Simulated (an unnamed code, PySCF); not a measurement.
# BaF: levels of theory

The task, for BaF: compare levels of theory; the runs are relaxing the atoms and excitation energies.

Program: the unnamed code. Level of theory: unrestricted Hartree-Fock, Gaussian basis def2-QZVPPD, and further levels as typed in the inputs. These are calculated values, not measurements.

1 further run of the same task is left out (it didn't finish).

## Step 1: The structure to begin with

Bond lengths: Ba1–F2 2.160 Å.

As a file:

```xyz
2

Ba    0.0000    0.0000    0.0000
F     0.0000    0.0000    2.1600
```

## Step 2: Relaxing the atoms: BaF

Input file input.yaml:

```yaml
relax:
  f_tol: 0.001
  max_steps: 200
crystal:
  periodic: [false, false, false]
  atoms:
    - { symbol: Ba, position_ang: [0.0, 0.0, 0.0] }
    - { symbol: F, position_ang: [0.0, 0.0, 2.16] }
magnetization:
  spin_polarized: true
  initial_magnetization: 1
basis:
  gaussian: { orbitals: def2-QZVPPD.json }
hamiltonian:
  xc: hf
```

The run is started by

```
> dft run input.yaml --threads 4 --pin off --max-ram 6144MiB --backend cpu --events-out ev --progress --plain --runs-dir out
```

Output:

```text
Warning: RAYON_NUM_THREADS=4 ignored (pool sized by the plan → 4); use --threads N
The last accepted step is kept in <dir> (removed where the run ends without a failure and the disk answers)
Engine: dft, aarch64-unknown-linux-gnu
Functional definition: HF
  exchange = exact_x
  correlation = 0
702 factors; their error is unknown
mean field evaluation 1: about -3389.5465 eV, gradient 2.8e1 eV
mean field evaluation 2: about -3390.8667 eV, gradient 2.5e1 eV
mean field evaluation 4: about -3392.5473 eV, gradient 6.9e-1 eV
mean field evaluation 8: about -3392.5623 eV, gradient 5.2e-2 eV
mean field evaluation 16: about -3390.4091 eV, gradient 6.1e0 eV
mean field evaluation 32: about -3391.3979 eV, gradient 1.1e0 eV
mean field -3392.60868234 eV, -124.6760694831 hartree, gradient 2.4e-5 eV, S^2 0.750544; 0 other end points of the search recorded, 0 dependent functions left out
the calculation of the forces begins
reference -3392.60868234 eV, -124.6760694831 hartree; 10, 9 occupied and 116, 117 virtual orbitals, 702 factors
relax step   1: F+E_penalty+E_count = -3392.60868234 eV  Δ(F+E_penalty+E_count) = +0.000e0 eV  max|allowed force component| = 4.320e-1 eV/Å  Δτ_max = 0.0000 Å  (93 SCF iters, accepted)
these checks for a lower state are left out or cut short: starts, cluster_reference, orbital_swaps, neighbouring_geometries, increment
702 factors; their error is unknown
mean field evaluation 64: about -3392.5692 eV, gradient 5.4e-2 eV
mean field -3392.61513913 eV, -124.6763067659 hartree, gradient 8.4e-6 eV, S^2 0.750538; 0 other end points of the search recorded, 0 dependent functions left out
the calculation of the forces begins
reference -3392.61513913 eV, -124.6763067659 hartree; 10, 9 occupied and 116, 117 virtual orbitals, 702 factors
relax step   2: F+E_penalty+E_count = -3392.61513913 eV  Δ(F+E_penalty+E_count) = -6.457e-3 eV  max|allowed force component| = 1.030e-1 eV/Å  Δτ_max = 0.0205 Å  (37 SCF iters, accepted)
these checks for a lower state are left out or cut short: starts, cluster_reference, orbital_swaps, neighbouring_geometries, increment
702 factors; their error is unknown
mean field -3392.61557558 eV, -124.6763228053 hartree, gradient 1.7e-5 eV, S^2 0.750539; 0 other end points of the search recorded, 0 dependent functions left out
the calculation of the forces begins
reference -3392.61557558 eV, -124.6763228053 hartree; 10, 9 occupied and 116, 117 virtual orbitals, 702 factors
relax step   3: F+E_penalty+E_count = -3392.61557558 eV  Δ(F+E_penalty+E_count) = -4.365e-4 eV  max|allowed force component| = 2.813e-3 eV/Å  Δτ_max = 0.0043 Å  (39 SCF iters, accepted)
these checks for a lower state are left out or cut short: starts, cluster_reference, orbital_swaps, neighbouring_geometries, increment
702 factors; their error is unknown
mean field -3392.61557590 eV, -124.6763228170 hartree, gradient 2.5e-5 eV, S^2 0.750539; 0 other end points of the search recorded, 0 dependent functions left out
the calculation of the forces begins
reference -3392.61557590 eV, -124.6763228170 hartree; 10, 9 occupied and 116, 117 virtual orbitals, 702 factors
relax step   4: F+E_penalty+E_count = -3392.61557590 eV  Δ(F+E_penalty+E_count) = -3.187e-7 eV  max|allowed force component| = 5.632e-6 eV/Å  Δτ_max = 0.0001 Å  (41 SCF iters, accepted)
702 factors; their error is unknown
mean field evaluation 96: about -3392.5689 eV, gradient 1.3e-1 eV
mean field evaluation 128: about -3391.3632 eV, gradient 1.1e0 eV
mean field evaluation 160: about -3391.9023 eV, gradient 2.5e0 eV
mean field -3392.61557590 eV, -124.6763228170 hartree, gradient 2.5e-5 eV, S^2 0.750539; 1 other end points of the search recorded, 0 dependent functions left out
the calculation of the forces begins
reference -3392.61557590 eV, -124.6763228170 hartree; 10, 9 occupied and 116, 117 virtual orbitals, 702 factors
Total energy: -3392.61557590 eV, -124.6763228170 hartree
Atom 0 at    -0.000000    -0.000000    -0.016306 Å, force    -0.000000    -0.000000    -0.000006 eV/Å
Atom 1 at     0.000000     0.000000     2.176306 Å, force     0.000000     0.000000     0.000006 eV/Å
Dipole moment:     0.000000    -0.000000    -0.519798 e Å
```

Run time: 3.4 s. Hardware: 4 threads of Arm Neoverse V1, shared host; peak memory 0.19 GiB.

Relaxation path:

| step | energy from step 1 (eV) | largest force component (eV/Å) |
| --- | --- | --- |
| 1 | 0.0000 | 0.4320 |
| 2 | -0.0065 | 0.1030 |
| 3 | -0.0069 | 0.0028 |
| 4 | -0.0069 | 0.0000 |

Step 1 is the start.

Before: Bond lengths: Ba1–F2 2.160 Å.

After: Bond lengths: Ba1–F2 2.193 Å.

## Step 3: Relaxing the atoms: unrestricted LDA, Gaussian basis def2-QZVPPD

input.yaml: that of step 2 with these lines changed.

```diff
@@ -14,2 +14,2 @@
 hamiltonian:
-  xc: hf
+  xc: lda
```

The run is started by

```
> dft run input.yaml --threads 4 --pin off --max-ram 6144MiB --backend cpu --events-out ev --progress --plain --runs-dir out
```

Output:

```text
Warning: RAYON_NUM_THREADS=4 ignored (pool sized by the plan → 4); use --threads N
[... 2 set-up lines as earlier in the session ...]
Functional definition: SPW92
  exchange = slater_x
  correlation = pw_c
547 factors; their error is unknown
mean field evaluation 1: about -3390.3910 eV, gradient 3.5e1 eV
mean field evaluation 2: about -3172.5080 eV, gradient 1.9e2 eV
mean field evaluation 4: about -3394.3249 eV, gradient 6.1e0 eV
mean field evaluation 8: about -3394.5030 eV, gradient 9.9e-2 eV
mean field evaluation 16: about -3393.1204 eV, gradient 2.8e0 eV
mean field -3394.50305703 eV, -124.7456864689 hartree, gradient 4.4e-5 eV, S^2 0.750332; 0 other end points of the search recorded, 0 dependent functions left out
the calculation of the forces begins
reference -3394.50309801 eV, -124.7456879751 hartree; 10, 9 occupied and 116, 117 virtual orbitals, 547 factors
relax step   1: F+E_penalty+E_count = -3394.50305703 eV  Δ(F+E_penalty+E_count) = +0.000e0 eV  max|allowed force component| = 5.237e-1 eV/Å  Δτ_max = 0.0000 Å  (38 SCF iters, accepted)
these checks for a lower state are left out or cut short: starts, cluster_reference, orbital_swaps, neighbouring_geometries, increment
547 factors; their error is unknown
mean field evaluation 32: about -3394.5122 eV, gradient 1.6e-5 eV
mean field -3394.51217520 eV, -124.7460215557 hartree, gradient 1.6e-5 eV, S^2 0.750326; 0 other end points of the search recorded, 0 dependent functions left out
the calculation of the forces begins
reference -3394.51221625 eV, -124.7460230642 hartree; 10, 9 occupied and 116, 117 virtual orbitals, 547 factors
relax step   2: F+E_penalty+E_count = -3394.51217520 eV  Δ(F+E_penalty+E_count) = -9.118e-3 eV  max|allowed force component| = 1.821e-1 eV/Å  Δτ_max = 0.0249 Å  (31 SCF iters, accepted)
these checks for a lower state are left out or cut short: starts, cluster_reference, orbital_swaps, neighbouring_geometries, increment
547 factors; their error is unknown
mean field -3394.51324720 eV, -124.7460609510 hartree, gradient 1.8e-5 eV, S^2 0.750327; 0 other end points of the search recorded, 0 dependent functions left out
the calculation of the forces begins
reference -3394.51328824 eV, -124.7460624590 hartree; 10, 9 occupied and 116, 117 virtual orbitals, 547 factors
relax step   3: F+E_penalty+E_count = -3394.51324720 eV  Δ(F+E_penalty+E_count) = -1.072e-3 eV  max|allowed force component| = 3.711e-3 eV/Å  Δτ_max = 0.0058 Å  (27 SCF iters, accepted)
these checks for a lower state are left out or cut short: starts, cluster_reference, orbital_swaps, neighbouring_geometries, increment
547 factors; their error is unknown
mean field -3394.51322270 eV, -124.7460600507 hartree, gradient 1.6e-5 eV, S^2 0.750328; 0 other end points of the search recorded, 0 dependent functions left out
the calculation of the forces begins
reference -3394.51326374 eV, -124.7460615586 hartree; 10, 9 occupied and 116, 117 virtual orbitals, 547 factors
relax step   4: F+E_penalty+E_count = -3394.51322270 eV  Δ(F+E_penalty+E_count) = +2.450e-5 eV  max|allowed force component| = 2.726e-2 eV/Å  Δτ_max = 0.0010 Å  (31 SCF iters, rejected (line search))
these checks for a lower state are left out or cut short: starts, cluster_reference, orbital_swaps, neighbouring_geometries, increment
547 factors; their error is unknown
mean field -3394.51324766 eV, -124.7460609679 hartree, gradient 1.8e-5 eV, S^2 0.750327; 0 other end points of the search recorded, 0 dependent functions left out
the calculation of the forces begins
reference -3394.51328870 eV, -124.7460624759 hartree; 10, 9 occupied and 116, 117 virtual orbitals, 547 factors
relax step   5: F+E_penalty+E_count = -3394.51324766 eV  Δ(F+E_penalty+E_count) = -4.601e-7 eV  max|allowed force component| = 2.396e-6 eV/Å  Δτ_max = 0.0001 Å  (22 SCF iters, accepted)
547 factors; their error is unknown
mean field evaluation 64: about -3394.5132 eV, gradient 9.8e-2 eV
mean field -3394.51324766 eV, -124.7460609679 hartree, gradient 1.8e-5 eV, S^2 0.750327; 1 other end points of the search recorded, 0 dependent functions left out
the calculation of the forces begins
reference -3394.51328870 eV, -124.7460624759 hartree; 10, 9 occupied and 116, 117 virtual orbitals, 547 factors
Total energy: -3394.51328870 eV, -124.7460624759 hartree
Atom 0 at    -0.000000     0.000000     0.018947 Å, force    -0.000000    -0.000000    -0.000002 eV/Å
Atom 1 at     0.000000    -0.000000     2.141053 Å, force     0.000000     0.000000     0.000002 eV/Å
Dipole moment:    -0.000000     0.000000    -0.621119 e Å
```

It took 4 s on 4 threads of Arm Neoverse V1, shared host; peak memory 0.23 GiB.

Relaxation path:

| step | E - E(step 1) (eV) | largest force component (eV/Å) |
| --- | --- | --- |
| 1 | 0.0000 | 0.5237 |
| 2 | -0.0091 | 0.1821 |
| 3 | -0.0102 | 0.0037 |
| 4 | -0.0102 | 0.0273 |
| 5 | -0.0102 | 0.0000 |

Step 1 is the start. Step 4 was tried and not accepted.

Before: Bond lengths: Ba1–F2 2.160 Å.

After: Bond lengths: Ba1–F2 2.122 Å.

## Step 4: Relaxing the atoms: unrestricted PBE, Gaussian basis def2-QZVPPD

input.yaml: that of step 3 with these lines changed.

```diff
@@ -14,2 +14,2 @@
 hamiltonian:
-  xc: lda
+  xc: pbe
```

The run is started by

```
> dft run input.yaml --threads 4 --pin off --max-ram 6144MiB --backend cpu --events-out ev --progress --plain --runs-dir out
```

Output:

```text
Warning: RAYON_NUM_THREADS=4 ignored (pool sized by the plan → 4); use --threads N
[... 2 set-up lines as earlier in the session ...]
Functional definition: PBE
  parameter kappa = 0.804
  parameter beta = 0.06672455060314922
  exchange = pbe_x(kappa = kappa, mu = beta*pi^2/3)
  correlation = pbe_c(beta = beta)
547 factors; their error is unknown
mean field evaluation 1: about -3407.2521 eV, gradient 3.7e1 eV
mean field evaluation 2: about -3170.8103 eV, gradient 1.9e2 eV
mean field evaluation 4: about -3411.4775 eV, gradient 5.8e0 eV
mean field evaluation 8: about -3411.6506 eV, gradient 1.2e-1 eV
mean field evaluation 16: about -3411.6475 eV, gradient 2.9e-5 eV
mean field -3411.64748417 eV, -125.3757325454 hartree, gradient 2.8e-5 eV, S^2 0.750259; 1 other end points of the search recorded, 0 dependent functions left out
the calculation of the forces begins
reference -3411.64753465 eV, -125.3757344005 hartree; 10, 9 occupied and 116, 117 virtual orbitals, 547 factors
relax step   1: F+E_penalty+E_count = -3411.64748417 eV  Δ(F+E_penalty+E_count) = +0.000e0 eV  max|allowed force component| = 6.024e-2 eV/Å  Δτ_max = 0.0000 Å  (47 SCF iters, accepted)
these checks for a lower state are left out or cut short: starts, cluster_reference, orbital_swaps, neighbouring_geometries, increment
547 factors; their error is unknown
mean field evaluation 32: about -3411.6507 eV, gradient 8.3e-4 eV
mean field -3411.64761320 eV, -125.3757372874 hartree, gradient 1.5e-5 eV, S^2 0.750259; 0 other end points of the search recorded, 0 dependent functions left out
the calculation of the forces begins
reference -3411.64766370 eV, -125.3757391430 hartree; 10, 9 occupied and 116, 117 virtual orbitals, 547 factors
relax step   2: F+E_penalty+E_count = -3411.64761320 eV  Δ(F+E_penalty+E_count) = -1.290e-4 eV  max|allowed force component| = 1.545e-2 eV/Å  Δτ_max = 0.0029 Å  (33 SCF iters, accepted)
these checks for a lower state are left out or cut short: starts, cluster_reference, orbital_swaps, neighbouring_geometries, increment
547 factors; their error is unknown
mean field -3411.64762214 eV, -125.3757376159 hartree, gradient 1.6e-5 eV, S^2 0.750259; 0 other end points of the search recorded, 0 dependent functions left out
the calculation of the forces begins
reference -3411.64767263 eV, -125.3757394714 hartree; 10, 9 occupied and 116, 117 virtual orbitals, 547 factors
relax step   3: F+E_penalty+E_count = -3411.64762214 eV  Δ(F+E_penalty+E_count) = -8.938e-6 eV  max|allowed force component| = 3.981e-5 eV/Å  Δτ_max = 0.0006 Å  (36 SCF iters, accepted)
547 factors; their error is unknown
mean field evaluation 64: about -3411.6476 eV, gradient 2.1e-5 eV
mean field -3411.64762214 eV, -125.3757376159 hartree, gradient 2.2e-5 eV, S^2 0.750259; 2 other end points of the search recorded, 0 dependent functions left out
the calculation of the forces begins
reference -3411.64767263 eV, -125.3757394714 hartree; 10, 9 occupied and 116, 117 virtual orbitals, 547 factors
Total energy: -3411.64767263 eV, -125.3757394714 hartree
Atom 0 at     0.000000    -0.000000     0.002285 Å, force     0.000000    -0.000000    -0.000040 eV/Å
Atom 1 at    -0.000000     0.000000     2.157715 Å, force    -0.000000     0.000000     0.000040 eV/Å
Dipole moment:     0.000000    -0.000000    -0.612890 e Å
```

It took 5.5 s on 4 threads of Arm Neoverse V1, shared host; peak memory 0.24 GiB.

The steps of the relaxation:

```csv
step,energy from step 1 (eV),largest force component (eV/Å)
1,0.0000,0.0602
2,-0.0001,0.0155
3,-0.0001,0.0000
```

Step 1 is the start.

Before: Bond lengths: Ba1–F2 2.160 Å.

After: Bond lengths: Ba1–F2 2.155 Å.

## Step 5: Relaxing the atoms: unrestricted r2SCAN, Gaussian basis def2-QZVPPD

input.yaml: that of step 4 with these lines changed.

```diff
@@ -14,2 +14,2 @@
 hamiltonian:
-  xc: pbe
+  xc: r2scan
```

The run is started by

```
> dft run input.yaml --threads 4 --pin off --max-ram 6144MiB --backend cpu --events-out ev --progress --plain --runs-dir out
```

Output:

```text
Warning: RAYON_NUM_THREADS=4 ignored (pool sized by the plan → 4); use --threads N
[... 2 set-up lines as earlier in the session ...]
Functional definition: r2SCAN
  parameter k0 = 0.174
  parameter k1 = 0.065
  parameter a1 = 4.9479
  exchange = r2scan_x(k0 = k0, k1 = k1, a1 = a1)
  correlation = r2scan_c
547 factors; their error is unknown
mean field evaluation 1: about -3408.4576 eV, gradient 3.6e1 eV
mean field evaluation 2: about -3201.6626 eV, gradient 1.9e2 eV
mean field evaluation 4: about -3412.6142 eV, gradient 5.0e0 eV
mean field evaluation 8: about -3412.7296 eV, gradient 1.2e-1 eV
mean field evaluation 16: about -3412.7296 eV, gradient 3.5e-5 eV
mean field evaluation 32: about -3412.2010 eV, gradient 3.2e0 eV
mean field -3412.72957700 eV, -125.4154987237 hartree, gradient 6.6e-6 eV, S^2 0.750635; 1 other end points of the search recorded, 0 dependent functions left out
the calculation of the forces begins
reference -3412.72961344 eV, -125.4155000628 hartree; 10, 9 occupied and 116, 117 virtual orbitals, 547 factors
relax step   1: F+E_penalty+E_count = -3412.72957700 eV  Δ(F+E_penalty+E_count) = +0.000e0 eV  max|allowed force component| = 3.504e-2 eV/Å  Δτ_max = 0.0000 Å  (50 SCF iters, accepted)
these checks for a lower state are left out or cut short: starts, cluster_reference, orbital_swaps, neighbouring_geometries, increment
547 factors; their error is unknown
mean field -3412.72961817 eV, -125.4155002367 hartree, gradient 2.7e-5 eV, S^2 0.750635; 0 other end points of the search recorded, 0 dependent functions left out
the calculation of the forces begins
reference -3412.72965456 eV, -125.4155015738 hartree; 10, 9 occupied and 116, 117 virtual orbitals, 547 factors
relax step   2: F+E_penalty+E_count = -3412.72961817 eV  Δ(F+E_penalty+E_count) = -4.117e-5 eV  max|allowed force component| = 1.021e-2 eV/Å  Δτ_max = 0.0017 Å  (36 SCF iters, accepted)
these checks for a lower state are left out or cut short: starts, cluster_reference, orbital_swaps, neighbouring_geometries, increment
547 factors; their error is unknown
mean field -3412.72962203 eV, -125.4155003785 hartree, gradient 2.7e-5 eV, S^2 0.750635; 0 other end points of the search recorded, 0 dependent functions left out
the calculation of the forces begins
reference -3412.72965843 eV, -125.4155017161 hartree; 10, 9 occupied and 116, 117 virtual orbitals, 547 factors
relax step   3: F+E_penalty+E_count = -3412.72962203 eV  Δ(F+E_penalty+E_count) = -3.858e-6 eV  max|allowed force component| = 1.828e-5 eV/Å  Δτ_max = 0.0004 Å  (36 SCF iters, accepted)
547 factors; their error is unknown
mean field evaluation 64: about -3412.7296 eV, gradient 2.7e-3 eV
mean field -3412.72962203 eV, -125.4155003785 hartree, gradient 2.3e-5 eV, S^2 0.750635; 2 other end points of the search recorded, 0 dependent functions left out
the calculation of the forces begins
reference -3412.72965843 eV, -125.4155017161 hartree; 10, 9 occupied and 116, 117 virtual orbitals, 547 factors
Total energy: -3412.72965843 eV, -125.4155017161 hartree
Atom 0 at    -0.000000    -0.000000    -0.001287 Å, force    -0.000000     0.000000    -0.000019 eV/Å
Atom 1 at     0.000000     0.000000     2.161287 Å, force     0.000000    -0.000000     0.000019 eV/Å
Dipole moment:    -0.000000    -0.000000    -0.617182 e Å
```

Run time: 9.4 s. Hardware: 4 threads of Arm Neoverse V1, shared host; peak memory 0.3 GiB.

Relaxation path:

| step | energy from step 1 (eV) | largest force component (eV/Å) |
| --- | --- | --- |
| 1 | 0.0000 | 0.0350 |
| 2 | 0.0000 | 0.0102 |
| 3 | 0.0000 | 0.0000 |

Step 1 is the start.

Before: Bond lengths: Ba1–F2 2.160 Å.

After: Bond lengths: Ba1–F2 2.163 Å.

## Step 6: Relaxing the atoms: unrestricted B3LYP, Gaussian basis def2-QZVPPD

input.yaml: that of step 5 with these lines changed.

```diff
@@ -14,2 +14,2 @@
 hamiltonian:
-  xc: r2scan
+  xc: { name: B3LYP }
```

The run is started by

```
> dft run input.yaml --threads 4 --pin off --max-ram 6144MiB --backend cpu --events-out ev --progress --plain --runs-dir out
```

Output:

```text
Warning: RAYON_NUM_THREADS=4 ignored (pool sized by the plan → 4); use --threads N
[... 2 set-up lines as earlier in the session ...]
Functional definition: B3LYP
  parameter a0 = 0.2
  parameter ax = 0.72
  parameter ac = 0.81
  exchange = (1 - a0 - ax)*slater_x + ax*b88_x + a0*exact_x
  correlation = (1 - ac)*vwn_rpa_c + ac*lyp_c
547 factors; their error is unknown
mean field evaluation 1: about -3409.7933 eV, gradient 3.6e1 eV
mean field evaluation 2: about -3329.1497 eV, gradient 1.5e2 eV
mean field evaluation 4: about -3413.9753 eV, gradient 3.2e0 eV
mean field evaluation 8: about -3414.0289 eV, gradient 6.6e-2 eV
mean field evaluation 16: about -3414.0290 eV, gradient 1.4e-5 eV
mean field -3414.02895101 eV, -125.4632498375 hartree, gradient 1.4e-5 eV, S^2 0.750123; 1 other end points of the search recorded, 0 dependent functions left out
the calculation of the forces begins
reference -3414.02914653 eV, -125.4632570228 hartree; 10, 9 occupied and 116, 117 virtual orbitals, 547 factors
relax step   1: F+E_penalty+E_count = -3414.02895101 eV  Δ(F+E_penalty+E_count) = +0.000e0 eV  max|allowed force component| = 8.758e-2 eV/Å  Δτ_max = 0.0000 Å  (40 SCF iters, accepted)
these checks for a lower state are left out or cut short: starts, cluster_reference, orbital_swaps, neighbouring_geometries, increment
547 factors; their error is unknown
mean field -3414.02921876 eV, -125.4632596773 hartree, gradient 2.3e-5 eV, S^2 0.750123; 0 other end points of the search recorded, 0 dependent functions left out
the calculation of the forces begins
reference -3414.02941438 eV, -125.4632668662 hartree; 10, 9 occupied and 116, 117 virtual orbitals, 547 factors
relax step   2: F+E_penalty+E_count = -3414.02921876 eV  Δ(F+E_penalty+E_count) = -2.678e-4 eV  max|allowed force component| = 2.262e-2 eV/Å  Δτ_max = 0.0042 Å  (35 SCF iters, accepted)
these checks for a lower state are left out or cut short: starts, cluster_reference, orbital_swaps, neighbouring_geometries, increment
547 factors; their error is unknown
mean field evaluation 32: about -3414.0292 eV, gradient 2.5e-5 eV
mean field -3414.02923836 eV, -125.4632603977 hartree, gradient 2.4e-5 eV, S^2 0.750123; 0 other end points of the search recorded, 0 dependent functions left out
the calculation of the forces begins
reference -3414.02943396 eV, -125.4632675858 hartree; 10, 9 occupied and 116, 117 virtual orbitals, 547 factors
relax step   3: F+E_penalty+E_count = -3414.02923836 eV  Δ(F+E_penalty+E_count) = -1.960e-5 eV  max|allowed force component| = 9.877e-5 eV/Å  Δτ_max = 0.0009 Å  (36 SCF iters, accepted)
547 factors; their error is unknown
mean field -3414.02923836 eV, -125.4632603977 hartree, gradient 2.7e-5 eV, S^2 0.750123; 2 other end points of the search recorded, 0 dependent functions left out
the calculation of the forces begins
reference -3414.02943396 eV, -125.4632675858 hartree; 10, 9 occupied and 116, 117 virtual orbitals, 547 factors
Total energy: -3414.02943396 eV, -125.4632675858 hartree
Atom 0 at    -0.000000    -0.000000    -0.003292 Å, force     0.000000    -0.000000    -0.000099 eV/Å
Atom 1 at     0.000000     0.000000     2.163292 Å, force    -0.000000     0.000000     0.000099 eV/Å
Dipole moment:    -0.000000    -0.000000    -0.679380 e Å
```

Run time: 5.9 s. Hardware: 4 threads of Arm Neoverse V1, shared host; peak memory 0.22 GiB.

Step by step:

```
step  energy from step 1 (eV)  largest force component (eV/Å)
   1                   0.0000                          0.0876
   2                  -0.0003                          0.0226
   3                  -0.0003                          0.0001
```

Step 1 is the start.

Before: Bond lengths: Ba1–F2 2.160 Å.

After: Bond lengths: Ba1–F2 2.167 Å.

(Continued in part 2 of 2.)
